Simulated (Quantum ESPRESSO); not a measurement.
# AlO (Pm-3m) in Quantum ESPRESSO: further runs, part 4 of 4

Quantum ESPRESSO 7.5.

**5. Energy-loss spectrum, LDA (cell strained at random at fixed volume)**

pw.in

```
&CONTROL
  calculation = 'scf'
  prefix = 'pwscf'
  outdir = './tmp'
  pseudo_dir = './pseudo'
  tprnfor = .true.
  tstress = .true.
  disk_io = 'low'
/
&SYSTEM
  ibrav = 0
  celldm(1) = 8
  nat = 2
  ntyp = 2
  ecutwfc = 84
  nbnd = 10
  occupations = 'smearing'
  smearing = 'mp'
  degauss = 0.01469973
/
&ELECTRONS
  conv_thr = 4d-10
  electron_maxstep = 120
  mixing_beta = 0.5
  startingwfc = 'random'
/
ATOMIC_SPECIES
Al    26.9815 Al.upf
O     15.9990 O.upf
CELL_PARAMETERS alat
  0.6580486986690   0.0107936431923   0.0070420644034
  0.0107936431923   0.6638503940873  -0.0114127647139
  0.0070420644034  -0.0114127647139   0.6411493503680
ATOMIC_POSITIONS crystal
Al     0.5000000000    0.5000000000    0.5000000000
O      0.0000000000    0.0000000000    0.0000000000
K_POINTS automatic
6 6 6 0 0 0
```

scf2.in

```
&CONTROL
  calculation = 'scf'
  prefix = 'pwscf'
  outdir = './tmp'
  pseudo_dir = './pseudo'
  tprnfor = .true.
  tstress = .true.
  disk_io = 'low'
/
&SYSTEM
  ibrav = 0
  celldm(1) = 8
  nat = 2
  ntyp = 2
  ecutwfc = 84
  nbnd = 10
  occupations = 'smearing'
  smearing = 'mp'
  degauss = 0.01469973
/
&ELECTRONS
  conv_thr = 1d-11
  electron_maxstep = 120
  mixing_beta = 0.5
  startingwfc = 'file'
  startingpot = 'file'
/
ATOMIC_SPECIES
Al    26.9815 Al.upf
O     15.9990 O.upf
CELL_PARAMETERS alat
  0.6580486986690   0.0107936431923   0.0070420644034
  0.0107936431923   0.6638503940873  -0.0114127647139
  0.0070420644034  -0.0114127647139   0.6411493503680
ATOMIC_POSITIONS crystal
Al     0.5000000000    0.5000000000    0.5000000000
O      0.0000000000    0.0000000000    0.0000000000
K_POINTS automatic
6 6 6 0 0 0
```

eels.in

```
&LR_INPUT
  prefix = 'pwscf'
  outdir = './tmp'
  restart_step = 5000
  restart = .false.
/
&LR_CONTROL
  calculator = 'lanczos'
  approximation = 'RPA_with_CLFE'
  q1 = 0.3811415017
  q2 = 0.3811415017
  q3 = 0
  itermax = 400
/
```

spectrum.in

```
&LR_INPUT
  prefix = 'pwscf'
  outdir = './tmp'
  eels = .true.
  itermax0 = 400
  itermax = 20000
  extrapolation = 'osc'
  epsil = 0.03
  units = 1
  start = 0
  end = 40
  increment = 0.2
/
```

spectrum_short.in

```
&LR_INPUT
  prefix = 'pwscf'
  outdir = './tmp'
  eels = .true.
  itermax0 = 266
  itermax = 20000
  extrapolation = 'osc'
  epsil = 0.03
  units = 1
  start = 0
  end = 40
  increment = 0.2
/
```

Potentials or basis: PseudoDojo 0.4.1 SR LDA standard.

On the command line:

```bash
> OMP_NUM_THREADS=1 pw.x -in pw.in > pw.out
> OMP_NUM_THREADS=1 pw.x -in scf2.in > scf2.out
> OMP_NUM_THREADS=1 turbo_eels.x -in eels.in > eels.out
> OMP_NUM_THREADS=1 turbo_spectrum.x -in spectrum.in > spectrum.out
> OMP_NUM_THREADS=1 turbo_spectrum.x -in spectrum_short.in > spectrum_short.out
```

pw.out:

```text
This program is part of the open-source Quantum ESPRESSO suite
     for quantum simulation of materials; please cite
[... 9 lines left out ...]
     --------------------
     sticks:   dense  smooth     PW     G-vecs:    dense   smooth      PW
     Sum         751     751    231                14891    14891    2571

     Using Slab Decomposition

     bravais-lattice index     =            0
     lattice parameter (alat)  =       8.0000  a.u.
     unit-cell volume          =     143.3029 (a.u.)^3
     number of atoms/cell      =            2
     number of atomic types    =            2
     number of electrons       =         9.00
     number of Kohn-Sham states=           10
     kinetic-energy cutoff     =      84.0000  Ry
     charge density cutoff     =     336.0000  Ry
     scf convergence threshold =      4.0E-10
     mixing beta               =       0.5000
     number of iterations used =            8  plain     mixing
     Exchange-correlation= SLA  PW   NOGX NOGC
                           (   1   4   0   0   0   0   0)

     celldm(1)=   8.000000  celldm(2)=   0.000000  celldm(3)=   0.000000
     celldm(4)=   0.000000  celldm(5)=   0.000000  celldm(6)=   0.000000

     crystal axes: (cart. coord. in units of alat)
               a(1) = (   0.658049   0.010794   0.007042 )
               a(2) = (   0.010794   0.663850  -0.011413 )
               a(3) = (   0.007042  -0.011413   0.641149 )

     reciprocal axes: (cart. coord. in units 2 pi/alat)
[... 38 lines left out ...]

     number of k points=   112  Methfessel-Paxton smearing, width (Ry)=  0.0147

     Number of k-points >= 100: set verbosity='high' to print them.

     Dense  grid:    14891 G-vectors     FFT dimensions: (  32,  32,  30)

     Initial potential from superposition of free atoms

     starting charge       8.9978, renormalised to       9.0000
     Starting wfcs are random

     Self-consistent Calculation

     iteration #  1     ecut=    84.00 Ry     beta= 0.50
     Davidson diagonalization with overlap
     ethr =  1.00E-02,  avg # of iterations =  8.6

     total energy              =     -37.58356386 Ry
     estimated scf accuracy    <       0.29314571 Ry
[... 12 lines left out ...]
     total energy              =     -37.69358265 Ry
     estimated scf accuracy    <       0.00212960 Ry

     iteration #  4     ecut=    84.00 Ry     beta= 0.50
     Davidson diagonalization with overlap
     c_bands:  1 eigenvalues not converged
     ethr =  2.37E-05,  avg # of iterations =  5.4

     total energy              =     -37.69427154 Ry
     estimated scf accuracy    <       0.00012014 Ry

     iteration #  5     ecut=    84.00 Ry     beta= 0.50
     Davidson diagonalization with overlap
     ethr =  1.33E-06,  avg # of iterations =  3.1
[... 25 lines left out ...]
     iteration #  9     ecut=    84.00 Ry     beta= 0.50
     Davidson diagonalization with overlap
     ethr =  7.32E-11,  avg # of iterations =  1.0

     End of self-consistent calculation

     Number of k-points >= 100: set verbosity='high' to print the bands.

     the Fermi energy is     9.8860 ev

!    total energy              =     -37.69428674 Ry
     estimated scf accuracy    <          3.1E-11 Ry
     smearing contrib. (-TS)   =      -0.00028840 Ry
     internal energy E=F+TS    =     -37.69399833 Ry

     The total energy is F=E-TS. E is the sum of the following terms:
     one-electron contribution =      -7.04051721 Ry
     hartree contribution      =       9.64623867 Ry
     xc contribution           =     -10.39311922 Ry
     ewald contribution        =     -29.90660058 Ry

     convergence has been achieved in   9 iterations

     Forces acting on atoms (cartesian axes, Ry/au):

     atom    1 type  1   force =     0.00000000    0.00000000    0.00000000
     atom    2 type  2   force =     0.00000000    0.00000000    0.00000000

     Total force =     0.000000     Total SCF correction =     0.000000

     Computing stress (Cartesian axis) and pressure

          total   stress  (Ry/bohr**3)                   (kbar)     P=      -87.29
  -0.00060917   0.00019033   0.00010709          -89.61       28.00       15.75
   0.00019033  -0.00071454  -0.00019553           28.00     -105.11      -28.76
   0.00010709  -0.00019553  -0.00045637           15.75      -28.76      -67.13

=------------------------------------------------------------------------------=
   JOB DONE.
=------------------------------------------------------------------------------=
```

eels.out:

```text
This program is part of the open-source Quantum ESPRESSO suite
     for quantum simulation of materials; please cite
         "P. Giannozzi et al., J. Phys.:Condens. Matter 21 395502 (2009);
         "P. Giannozzi et al., J. Phys.:Condens. Matter 29 465901 (2017);
         "P. Giannozzi et al., J. Chem. Phys. 152 154105 (2020);
     in publications or presentations arising from this work. More details at

[... 324 lines left out ...]
     gamma(00000400)= 42.185304
     z1=       1 -0.100248259423970E-01 -0.345733190363875E-10
     End of Lanczos iterations

     Finished linear response calculation...

     US routines

     EELS routines

=------------------------------------------------------------------------------=
   JOB DONE.
=------------------------------------------------------------------------------=
```

Run time: 18 min. Hardware: 1 thread of Intel Xeon at 2.50GHz (Skylake/Cascade Lake), shared host; peak memory 0.7 GiB.

What came out:

* Free energy: -512.8569 eV
* Pressure: -8.7 GPa
* Band gap on the k mesh: none (metal or under the smearing width)
* Peak of the energy-loss function: 22.0 eV

Stress tensor (GPa, compression positive):
```
 -8.96   2.80   1.58
  2.80 -10.51  -2.88
  1.58  -2.88  -6.71
```

Levels at points of the mesh, in eV from the Fermi level:
```
              k point  band 1  band 2  band 3  band 4  band 5  band 6  band 7  band 8
   (0.00, 0.00, 0.00)  -20.81   -4.77   -4.67   -4.34   -4.03    5.53    6.00   10.48
  (0.00, 0.00, -0.50)  -19.63  -10.02   -3.98   -3.72    0.07    2.29    8.84    9.30
  (0.00, -0.50, 0.00)  -19.77  -10.26   -3.91   -3.58    0.43    2.12    8.79    9.23
 (0.00, -0.50, -0.50)  -18.91   -7.96   -7.79   -3.34   -2.28    4.65    5.34    7.98
  (-0.50, 0.00, 0.00)  -19.74  -10.20   -4.00   -3.54    0.32    2.15    8.82    9.02
 (-0.50, 0.00, -0.50)  -18.88   -7.90   -7.79   -3.41   -2.14    4.69    5.17    7.79
 (-0.50, -0.50, 0.00)  -19.01   -8.05   -7.91   -3.15   -2.69    4.93    5.39    8.51
(-0.50, -0.50, -0.50)  -18.30   -6.43   -6.35   -6.31    0.37    0.60    1.26    4.40
```

Energy-loss function at q = [0.56569, 0.56569, 0.0] (Å⁻¹, cartesian):
| energy (eV) | loss |
| --- | --- |
| 0.0 | 0.000 |
| 1.8 | 0.008 |
| 3.4 | 0.043 |
| 5.2 | 0.101 |
| 7.0 | 0.133 |
| 8.6 | 0.184 |
| 10.4 | 0.311 |
| 12.2 | 0.578 |
| 13.8 | 0.794 |
| 15.6 | 0.707 |
| 17.4 | 0.659 |
| 19.0 | 0.851 |
| 20.8 | 1.457 |
| 22.4 | 1.680 |
| 24.2 | 1.134 |
| 26.0 | 0.777 |
| 27.6 | 0.617 |
| 29.4 | 0.492 |
| 31.2 | 0.399 |
| 32.8 | 0.353 |
| 34.6 | 0.345 |
| 36.4 | 0.353 |
| 38.0 | 0.332 |
| 39.8 | 0.283 |

Caveat: the k mesh is coarse (spacing up to 0.39 Å⁻¹), so the values aren't converged; the Lanczos chain is short for so many electrons, so humps in the spectrum may be artefacts; an odd number of electrons without spin polarisation forces a metal; a magnetic or distorted state may lie lower.

**6. Summary**

```tsv
task	level	potentials or basis	cell	k mesh	cutoff (eV)	smearing	iterations	startingwfc	form of the LDA correlation	other keys	mesh quality	gap on the mesh (eV)	pressure (GPa)
phonons	PBE	unnamed-code NC SR PBE	relaxed	10 × 10 × 10	1238	cold 0.2 eV	-	-	-	-	not flagged	none	0.0
phonons	PBE	PseudoDojo 0.4 SR PBE stringent	relaxed	10 × 10 × 10	1252	cold 0.2 eV	-	-	-	-	not flagged	none	-0.4
energy-loss spectrum	PBEsol	PseudoDojo 0.4.1 SR PBE standard	cell strained at random at fixed volume	8 × 8 × 8	1143	gaussian 0.2 eV	200	atomic	-	startingwfc = atomic; verbose = yes	not flagged	none	-4.2
energy-loss spectrum	LDA	PseudoDojo 0.4.1 SR LDA standard	cell strained at random at fixed volume	6 × 6 × 6	1143	methfessel-paxton 0.2 eV	400	random	PW92	k = 6 × 6 × 6; startingwfc = random	coarse	none	-8.7
```

Alike in all rows: no spin polarisation.

Caveats: some runs use coarse meshes; an odd number of electrons without spin polarisation forces a metal; a magnetic or distorted state may lie lower; the mesh is thin for the phonons of a metal (some runs); some modes are imaginary (some runs); the Lanczos chain is short for so many electrons, so humps in the spectrum may be artefacts (some runs); before the sum rule the acoustic modes lie tens of cm⁻¹ from zero, a sign that the density grid also shifts the optical modes (some runs); the potentials were made for another functional, which shifts forces and pressure (some runs).

Absolute energies hang on the potentials; compare differences alone.
